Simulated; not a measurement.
# MoS2: the cost of one run

Program: an electronic-structure code. Level of theory: DFT PBE+D3(BJ), scalar-relativistic, plane waves, PAW. These are calculated values, not measurements.

3 further runs of the same task are left out: 1 that didn't finish, 2 set aside as unsound or not needed.

## 1. The system as given

The structure is trigonal, space group P-3m1 (No. 164). Conventional cell: a = 3.513 Å, b = 3.513 Å, c = 32.000 Å, α = 90.00°, β = 90.00°, γ = 120.00°. Mo (site symmetry -3m) has 6 S at 2.52 Å as nearest neighbours. S (site symmetry 3m) is surrounded by 3 Mo at 2.52 Å.

Structure file:

```cif
data_structure
_symmetry_space_group_name_H-M 'P 1'
_symmetry_Int_Tables_number 1
_cell_length_a 3.5127
_cell_length_b 3.5127
_cell_length_c 32.0000
_cell_angle_alpha 90.000
_cell_angle_beta 90.000
_cell_angle_gamma 120.000
_cell_volume 341.94
loop_
_atom_site_label
_atom_site_type_symbol
_atom_site_fract_x
_atom_site_fract_y
_atom_site_fract_z
_atom_site_occupancy
Mo1 Mo 0.00000 0.00000 0.50000 1
S1 S 0.33333 0.66667 0.54655 1
S2 S 0.66667 0.33333 0.45345 1
```

## 6. Setting up the map

Atoms count from 1 in the order of the input.

The upper layer of a bilayer is slid over the lower one; relaxed at each slide: nothing; the origin of the map has S6 above S2; the distance between the facing planes is held at 3.69 Å.

- slide of the upper layer along the first cell vector, from S6 above S2: 6 values from 0.000 to 0.833, periodic
- slide of the upper layer along the second cell vector, from S6 above S2: 6 values from 0.000 to 0.833, periodic

Nothing else is relaxed. Points are written as (first, second).

The two vectors of the plane (Å): (3.135, 0.000, 0.000); (-1.567, 2.715, 0.000).

(The set-up runs are not shown.)

## 7. The run at (0/6, 0/6) of the map's two axes

input.yaml reads:

```yaml
crystal:
  lattice:
    - [3.1348070925, 0.0, 0.0]
    - [-1.5674035462, 2.714822578, 0.0]
    - [0.0, 0.0, 23.9377975039]
  atoms:
    - { symbol: Mo, position: [0.0, 0.0, 0.2552218672] }
    - { symbol: S, position: [0.3333333333, 0.6666666667, 0.3224565147] }
    - { symbol: S, position: [0.6666666667, 0.3333333333, 0.1879872198] }
    - { symbol: Mo, position: [-0.3333333333, 0.3333333333, 0.5438406823] }
    - { symbol: S, position: [0.0, 1.0, 0.6110753298] }
    - { symbol: S, position: [0.3333333333, 0.6666666667, 0.4766060349] }
basis:
  ecutwfc: 420
kpoints:
  mp_grid: { grid: [12, 12, 1] }
hamiltonian:
  xc: pbe
  dispersion: d3bj
scf:
  occupations: { method: gaussian, width: 0.1 }
output:
  forces: true
  eigenvalues: true
efield:
  axis: 3
  dipole_correction: true
  ramp_width: 0.04
```

The run is started by

```sh
$ dft run input.yaml --threads 1 --pin off --max-ram 3072MiB --backend cpu --events-out ev --progress --plain --runs-dir out
```

Q: Estimate wall time and peak memory on 1 thread of Intel Xeon Platinum 8488C (Sapphire Rapids), shared host.

About 6.3 s, with a peak of 0.47 GiB.
